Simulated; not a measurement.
# BCCD(T)/6-31G(d) (spherical functions) run of C2H7NSi (SMILES C=N[SiH2]C)

Aim: the vertical singlet–triplet gap of C2H7NSi at BCCD(T)/6-31G* (spherical functions), from 2 runs. 

The calculation is run with an electronic-structure code.

63 further runs of the same task are left out: 63 set aside as unsound or not needed. Runs told in other sessions of the task aren't counted.

## (1) The molecule

C2H7NSi: 11 atoms, total charge 0, spin state singlet. As SMILES, `C=N[SiH2]C`. The shape is that of a PBE0-D4/def2-TZVP optimisation. This is one conformer, not always the lowest.

Bond lengths: C1–N2 1.257 Å, N2–Si3 1.747 Å, Si3–C4 1.862 Å, C1–H5 1.097 Å, C1–H6 1.103 Å, Si3–H7 1.497 Å, Si3–H8 1.486 Å, C4–H9 1.092 Å, C4–H10 1.093 Å, C4–H11 1.092 Å. Some angles: C1–N2–Si3 124.0°, N2–Si3–C4 108.8°, N2–C1–H5 120.4°, N2–C1–H6 124.2°, N2–Si3–H7 110.9°, N2–Si3–H8 106.9°, C4–Si3–H7 110.6°, C4–Si3–H8 110.8°, Si3–C4–H9 110.4°, Si3–C4–H10 110.6°.

## (2) The energy at BCCD(T)/6-31G(d) (spherical functions)

Contents of molecule.yaml:

```yaml
crystal:
  periodic: [false, false, false]
  atoms:
    - symbol: C
      position_ang: [-0.763200, 2.027200, 0.389900]
    - symbol: "N"
      position_ang: [-0.749500, 1.001600, -0.336400]
    - symbol: Si
      position_ang: [-0.379200, -0.602800, 0.247400]
    - symbol: C
      position_ang: [1.068600, -1.271000, -0.713200]
    - symbol: H
      position_ang: [-0.997700, 3.009000, -0.039500]
    - symbol: H
      position_ang: [-0.550300, 2.023600, 1.471900]
    - symbol: H
      position_ang: [-0.075100, -0.581600, 1.713400]
    - symbol: H
      position_ang: [-1.590400, -1.434700, 0.023400]
    - symbol: H
      position_ang: [0.849500, -1.270200, -1.783000]
    - symbol: H
      position_ang: [1.292800, -2.296000, -0.407900]
    - symbol: H
      position_ang: [1.959900, -0.662200, -0.545500]
basis:
  gaussian: {orbitals: 6-31G_st_-spherical.json}
correlation: {method: bccd_t, frozen_orbitals: {C: 1, H: 0, "N": 1, Si: 5}}
accuracy: high
scf: {omitted_lower_state_checks: [cluster_reference, increment]}
```

The basis set 6-31G* is read from a file made from the Basis Set Exchange's data (not shown).

On the command line:

```bash
dft run molecule.yaml --threads 1 --pin off --max-ram 3480MiB --events-out events.jsonl --progress --plain --runs-dir runs
```

The log of the run:

```text
Warning: RAYON_NUM_THREADS=1 ignored (pool sized by the plan → 1); use --threads N
Functional definition: HF
  name "HF"
  exchange = exact_x
  correlation = 0
these checks for a lower state are left out or cut short: cluster_reference, increment
1802 factors; integrals over basis functions are off by at most 3.9e-9 eV
mean field evaluation 1: about -11512.0973 eV, gradient 3.3e1 eV
mean field evaluation 2: about -11512.2193 eV, gradient 3.3e1 eV
mean field evaluation 4: about -11515.0258 eV, gradient 3.9e0 eV
mean field evaluation 8: about -11515.0835 eV, gradient 7.0e-4 eV
mean field -11515.08347541 eV, -423.1715125174 hartree, gradient 2.8e-8 eV, S^2 0.000000; 0 other end points of the search recorded, 0 dependent functions left out
8 core orbitals not correlated: weight in the atoms' cores, before any rotation towards them, 1.000 or more for the frozen orbitals, at most 0.000 for the correlated occupied ones
reference -11515.08347541 eV, -423.1715125174 hartree; 12, 12 occupied and 54, 54 virtual orbitals, 1802 factors
second order -13.32000762 eV of doubles, -0.00000000 eV of singles
cycle   1  -14.04756007 eV  change   -7.3e-1 eV  update   9.2e-2
cycle   2  -14.48572740 eV  change   -4.4e-1 eV  update   3.0e-2
cycle   3  -14.57663140 eV  change   -9.1e-2 eV  update   1.4e-2
cycle   4  -14.57664353 eV  change   -1.2e-5 eV  update   4.4e-3
cycle   5  -14.57572510 eV  change    9.2e-4 eV  update   1.9e-3
cycle   6  -14.57593377 eV  change   -2.1e-4 eV  update   4.8e-4
cycle   7  -14.57588953 eV  change    4.4e-5 eV  update   1.5e-4
cycle   8  -14.57589417 eV  change   -4.6e-6 eV  update   5.3e-5
cycle   9  -14.57590345 eV  change   -9.3e-6 eV  update   2.1e-5
cycle  10  -14.57589555 eV  change    7.9e-6 eV  update   1.0e-5
cycle  11  -14.57589712 eV  change   -1.6e-6 eV  update   5.8e-6
cycle  12  -14.57589687 eV  change    2.6e-7 eV  update   2.8e-6
cycle  13  -14.57589890 eV  change   -2.0e-6 eV  update   1.2e-6
cycle  14  -14.57589972 eV  change   -8.2e-7 eV  update   3.9e-7
cycle  15  -14.57589964 eV  change    8.4e-8 eV  update   1.5e-7
cycle  16  -14.57589956 eV  change    7.5e-8 eV  update   7.4e-8
cycle  17  -14.57589955 eV  change    6.8e-9 eV  update   3.7e-8
cycle  18  -14.57589956 eV  change   -6.0e-9 eV  update   2.6e-8
cycle  19  -14.57589976 eV  change   -2.0e-7 eV  update   1.3e-7
cycle  20  -14.57589976 eV  change   -2.8e-9 eV  update   3.3e-8
cycle  21  -14.57589978 eV  change   -1.8e-8 eV  update   1.0e-8
cycle  22  -14.57589978 eV  change   -2.2e-9 eV  update   3.6e-9
cycle  23  -14.57589979 eV  change   -1.3e-9 eV  update   1.1e-9
perturbative correction -0.47690017 eV, -0.0175257581 hartree
Total energy: -11530.13627537 eV, -423.7246927127 hartree
Checks for a lower state left out: cluster_reference, increment
```

Run time: 16 s. Hardware: 1 thread of Arm Neoverse V1, shared host; peak memory 0.46 GiB.

## (3) The triplet, same level

Contents of in.yaml:

```yaml
crystal:
  periodic: [false, false, false]
  atoms:
    - symbol: C
      position_ang: [-0.763200, 2.027200, 0.389900]
    - symbol: "N"
      position_ang: [-0.749500, 1.001600, -0.336400]
    - symbol: Si
      position_ang: [-0.379200, -0.602800, 0.247400]
    - symbol: C
      position_ang: [1.068600, -1.271000, -0.713200]
    - symbol: H
      position_ang: [-0.997700, 3.009000, -0.039500]
    - symbol: H
      position_ang: [-0.550300, 2.023600, 1.471900]
    - symbol: H
      position_ang: [-0.075100, -0.581600, 1.713400]
    - symbol: H
      position_ang: [-1.590400, -1.434700, 0.023400]
    - symbol: H
      position_ang: [0.849500, -1.270200, -1.783000]
    - symbol: H
      position_ang: [1.292800, -2.296000, -0.407900]
    - symbol: H
      position_ang: [1.959900, -0.662200, -0.545500]
basis:
  gaussian: {orbitals: 6-31G_st_-spherical.json}
scf: {omitted_lower_state_checks: [cluster_reference, increment]}
correlation: {method: bccd_t, frozen_orbitals: {C: 1, H: 0, "N": 1, Si: 5}}
accuracy: high
magnetization: {spin_polarized: true, initial_magnetization: 2}
```

The basis set 6-31G* is read from a file made from the Basis Set Exchange's data (not shown).

On the command line:

```bash
dft run in.yaml --threads 1 --pin off --max-ram 3480MiB --events-out events.jsonl --progress --plain --runs-dir runs
```

The log of the run:

```text
Warning: RAYON_NUM_THREADS=1 ignored (pool sized by the plan → 1); use --threads N
Functional definition: HF
  name "HF"
  exchange = exact_x
  correlation = 0
these checks for a lower state are left out or cut short: cluster_reference, increment
1802 factors; integrals over basis functions are off by at most 3.9e-9 eV
mean field evaluation 1: about -11508.6003 eV, gradient 2.1e1 eV
mean field evaluation 2: about -11508.7374 eV, gradient 2.1e1 eV
mean field evaluation 4: about -11511.7873 eV, gradient 3.4e0 eV
mean field evaluation 8: about -11512.0242 eV, gradient 3.6e-1 eV
mean field evaluation 16: about -11512.0281 eV, gradient 2.6e-8 eV
mean field evaluation 32: about -11511.9149 eV, gradient 2.0e0 eV
mean field -11512.02809449 eV, -423.0592293396 hartree, gradient 2.9e-8 eV, S^2 2.017795; 4 other end points of the search recorded, 0 dependent functions left out
8 core orbitals not correlated: weight in the atoms' cores, before any rotation towards them, 1.000 or more for the frozen orbitals, at most 0.000 for the correlated occupied ones
reference -11512.02809449 eV, -423.0592293396 hartree; 13, 11 occupied and 53, 55 virtual orbitals, 1802 factors
second order -12.19530599 eV of doubles, -0.00000000 eV of singles
cycle   1  -13.23206649 eV  change    -1.0e0 eV  update   9.2e-2
cycle   2  -13.67931686 eV  change   -4.5e-1 eV  update   3.4e-2
cycle   3  -13.75927092 eV  change   -8.0e-2 eV  update   1.9e-2
cycle   4  -13.74610402 eV  change    1.3e-2 eV  update   1.0e-2
cycle   5  -13.73991428 eV  change    6.2e-3 eV  update   4.3e-3
cycle   6  -13.73865873 eV  change    1.3e-3 eV  update   1.8e-3
cycle   7  -13.73845834 eV  change    2.0e-4 eV  update   7.4e-4
cycle   8  -13.73845605 eV  change    2.3e-6 eV  update   3.7e-4
cycle   9  -13.73848602 eV  change   -3.0e-5 eV  update   2.0e-4
cycle  10  -13.73845022 eV  change    3.6e-5 eV  update   8.8e-5
cycle  11  -13.73848650 eV  change   -3.6e-5 eV  update   3.7e-5
cycle  12  -13.73848969 eV  change   -3.2e-6 eV  update   1.9e-5
cycle  13  -13.73849197 eV  change   -2.3e-6 eV  update   1.4e-5
cycle  14  -13.73849080 eV  change    1.2e-6 eV  update   1.1e-5
cycle  15  -13.73848388 eV  change    6.9e-6 eV  update   7.9e-6
cycle  16  -13.73848427 eV  change   -3.9e-7 eV  update   3.9e-6
cycle  17  -13.73848618 eV  change   -1.9e-6 eV  update   1.8e-6
cycle  18  -13.73848696 eV  change   -7.7e-7 eV  update   7.2e-7
cycle  19  -13.73848727 eV  change   -3.1e-7 eV  update   3.4e-7
cycle  20  -13.73848720 eV  change    6.7e-8 eV  update   1.8e-7
cycle  21  -13.73848712 eV  change    7.7e-8 eV  update   9.5e-8
cycle  22  -13.73848711 eV  change    1.1e-8 eV  update   5.6e-8
cycle  23  -13.73848710 eV  change    1.4e-8 eV  update   3.5e-8
cycle  24  -13.73848690 eV  change    1.9e-7 eV  update   8.8e-8
cycle  25  -13.73848688 eV  change    2.3e-8 eV  update   2.4e-8
cycle  26  -13.73848687 eV  change    1.0e-8 eV  update   8.6e-9
cycle  27  -13.73848687 eV  change  -2.8e-10 eV  update   4.1e-9
cycle  28  -13.73848687 eV  change  -2.5e-12 eV  update   2.2e-9
perturbative correction -0.39869002 eV, -0.0146515878 hartree
Total energy: -11526.16527138 eV, -423.5787610077 hartree
Checks for a lower state left out: cluster_reference, increment
```

It took 56 s on 1 thread of Arm Neoverse V1, shared host; peak memory 0.83 GiB.

## (4) What came out

Level: BCCD(T)/6-31G* (spherical functions), 8 core orbitals frozen.

| quantity | value |
| --- | --- |
| singlet: total energy | -423.72469 Eh |
| singlet: correlation energy (8 core orbitals frozen) | -553.2 mEh |
| singlet: (T) correction | -17.53 mEh |
| triplet: total energy | -423.57876 Eh |
| triplet: correlation energy (8 core orbitals frozen) | -519.5 mEh |
| triplet: (T) correction | -14.65 mEh |
| triplet: ⟨S²⟩ of the reference determinant | 2.018 |
| vertical energy of the triplet above the singlet | 3.971 eV |

At this shape the triplet lies 3.97 eV (383 kJ/mol) above the singlet. The triples (singlet) make up 3.2 % of the correlation energy. The triples (triplet) make up 2.8 % of the correlation energy.
